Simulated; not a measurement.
# GeN2H4 (SMILES [NH2][Ge][NH2]) at BLYP/def2-SVPD

Aim: the energy change on altering one bond length of GeN2H4 at BLYP/def2-SVPD, from 2 runs. 

Program for the calculation: unnamed code.

43 further runs of the same task are left out: 43 set aside as unsound or not needed. Runs told in other sessions of the task aren't counted.

### Step 1. The system as given

The species is GeN2H4 (7 atoms), meant as a singlet with charge 0. SMILES: `[NH2][Ge][NH2]`. The shape is that of a PBE0-D4/def2-TZVP optimisation. This is one conformer, not always the lowest.

Bond lengths: N1–Ge2 1.827 Å, Ge2–N3 1.827 Å, N1–H4 1.006 Å, N1–H5 1.008 Å, N3–H6 1.008 Å, N3–H7 1.006 Å. Angles: N1–Ge2–N3 97.3°, Ge2–N1–H4 120.9°, Ge2–N1–H5 126.9°, Ge2–N3–H6 126.9°, Ge2–N3–H7 120.9°, H4–N1–H5 112.3°, H6–N3–H7 112.3°.

### Step 2. The energy at BLYP/def2-SVPD

File molecule.yaml:

```yaml
basis:
  gaussian: {orbitals: def2-SVPD}
crystal:
  periodic: [false, false, false]
  atoms:
    - {symbol: "N", position_ang: [-1.179700, 0.092100, -0.683900]}
    - {symbol: Ge, position_ang: [-0.069700, -1.237600, -0.102500]}
    - {symbol: N, position_ang: [1.194700, -0.165000, 0.665000]}
    - {symbol: H, position_ang: [-2.029900, -0.124000, -1.176400]}
    - {symbol: H, position_ang: [-1.047800, 1.084700, -0.566600]}
    - {symbol: H, position_ang: [1.191600, 0.842500, 0.702200]}
    - {symbol: H, position_ang: [2.002000, -0.560700, 1.116500]}
hamiltonian: {xc: {name: BLYP}}
output: {orbitals: {seedname: orbitals}}
accuracy: high
```

On the command line:

```sh
$ dft run molecule.yaml --threads 1 --pin off --max-ram 3480MiB --events-out events.jsonl --progress --plain --runs-dir runs
```

Log:

```text
Warning: RAYON_NUM_THREADS=1 ignored (pool sized by the plan → 1); use --threads N
Functional definition: BLYP
  name "BLYP"
  parameter beta = 0.0042
  parameter a = 0.04918
  parameter b = 0.132
  parameter c = 0.2533
  parameter d = 0.349
  exchange = b88_x(beta = beta)
  correlation = lyp_c(a = a, b = b, c = c, d = d)
2230 factors; integrals over basis functions are off by at most 4.5e-9 eV
mean field evaluation 1: about -59537.9502 eV, gradient 9.5e1 eV
mean field evaluation 2: about -59418.2516 eV, gradient 2.0e2 eV
mean field evaluation 4: about -59555.4953 eV, gradient 1.1e1 eV
mean field evaluation 8: about -59555.8933 eV, gradient 2.0e-1 eV
mean field evaluation 16: about -59555.8934 eV, gradient 4.1e-6 eV
mean field -59555.89337068 eV, -2188.6387129381 hartree, gradient 4.7e-8 eV, S^2 0.000000; 0 other end points of the search recorded, 0 dependent functions left out
reference -59555.89342071 eV, -2188.6387147767 hartree; 25, 25 occupied and 85, 85 virtual orbitals, 2230 factors
Total energy: -59555.89342071 eV, -2188.6387147767 hartree
```

It took 6.3 s on 1 thread of Intel Xeon Platinum 8488C (Sapphire Rapids), shared host; peak memory 0.31 GiB.

### Step 3. The distorted shape, same level

File molecule.yaml:

```yaml
crystal:
  periodic: [false, false, false]
  atoms:
    - symbol: N
      position_ang: [-1.178150, -0.411663, -0.702500]
    - symbol: Ge
      position_ang: [-0.068150, -1.741363, -0.121100]
    - symbol: N
      position_ang: [1.196250, -0.668763, 0.646400]
    - symbol: H
      position_ang: [-2.028350, -0.627763, -1.195000]
    - symbol: H
      position_ang: [-1.046250, 0.580937, -0.585200]
    - symbol: H
      position_ang: [1.191600, 0.842500, 0.702200]
    - symbol: H
      position_ang: [2.003550, -1.064463, 1.097900]
basis:
  gaussian: {orbitals: def2-SVPD}
hamiltonian: {xc: {name: BLYP}}
accuracy: high
output: {orbitals: {seedname: orbitals}}
```

On the command line:

```sh
$ dft run molecule.yaml --threads 1 --pin off --max-ram 3480MiB --events-out events.jsonl --progress --plain --runs-dir runs
```

Log:

```text
Warning: RAYON_NUM_THREADS=1 ignored (pool sized by the plan → 1); use --threads N
[... 9 set-up lines as earlier in the session ...]
2257 factors; integrals over basis functions are off by at most 4.6e-9 eV
mean field evaluation 1: about -59535.1917 eV, gradient 9.5e1 eV
mean field evaluation 2: about -59418.0463 eV, gradient 1.9e2 eV
mean field evaluation 4: about -59551.1284 eV, gradient 2.7e1 eV
mean field evaluation 8: about -59553.9134 eV, gradient 3.8e-1 eV
mean field evaluation 16: about -59553.9109 eV, gradient 3.2e-4 eV
mean field -59553.91089090 eV, -2188.5658581501 hartree, gradient 1.5e-8 eV, S^2 0.000000; 0 other end points of the search recorded, 0 dependent functions left out
reference -59553.91094277 eV, -2188.5658600563 hartree; 25, 25 occupied and 85, 85 virtual orbitals, 2257 factors
Total energy: -59553.91094277 eV, -2188.5658600563 hartree
```

Wall time 6 s (1 thread of Intel Xeon Platinum 8488C (Sapphire Rapids), shared host); peak memory 0.31 GiB.

### Step 4. What came out

Level: BLYP/def2-SVPD.

| quantity | value |
| --- | --- |
| first shape: total energy | -2188.63871 Eh |
| first shape: HOMO energy | -5.55 eV |
| first shape: LUMO energy | -1.37 eV |
| first shape: HOMO–LUMO gap | 4.18 eV |
| distorted shape: total energy | -2188.56586 Eh |
| distorted shape: HOMO energy | -5.47 eV |
| distorted shape: LUMO energy | -2.22 eV |
| distorted shape: HOMO–LUMO gap | 3.25 eV |
| energy change with the N3–H6 bond stretched from 1.008 to 1.512 Å | 1.982 eV |

One bond (distorted shape) is far stretched, which a spin-restricted single reference describes badly; a broken-symmetry solution may lie lower. With the N3–H6 bond stretched from 1.008 to 1.512 Å the energy rises by 1.98 eV (46 kcal/mol). The first shape isn't relaxed at this level, so the change isn't measured from a minimum. 
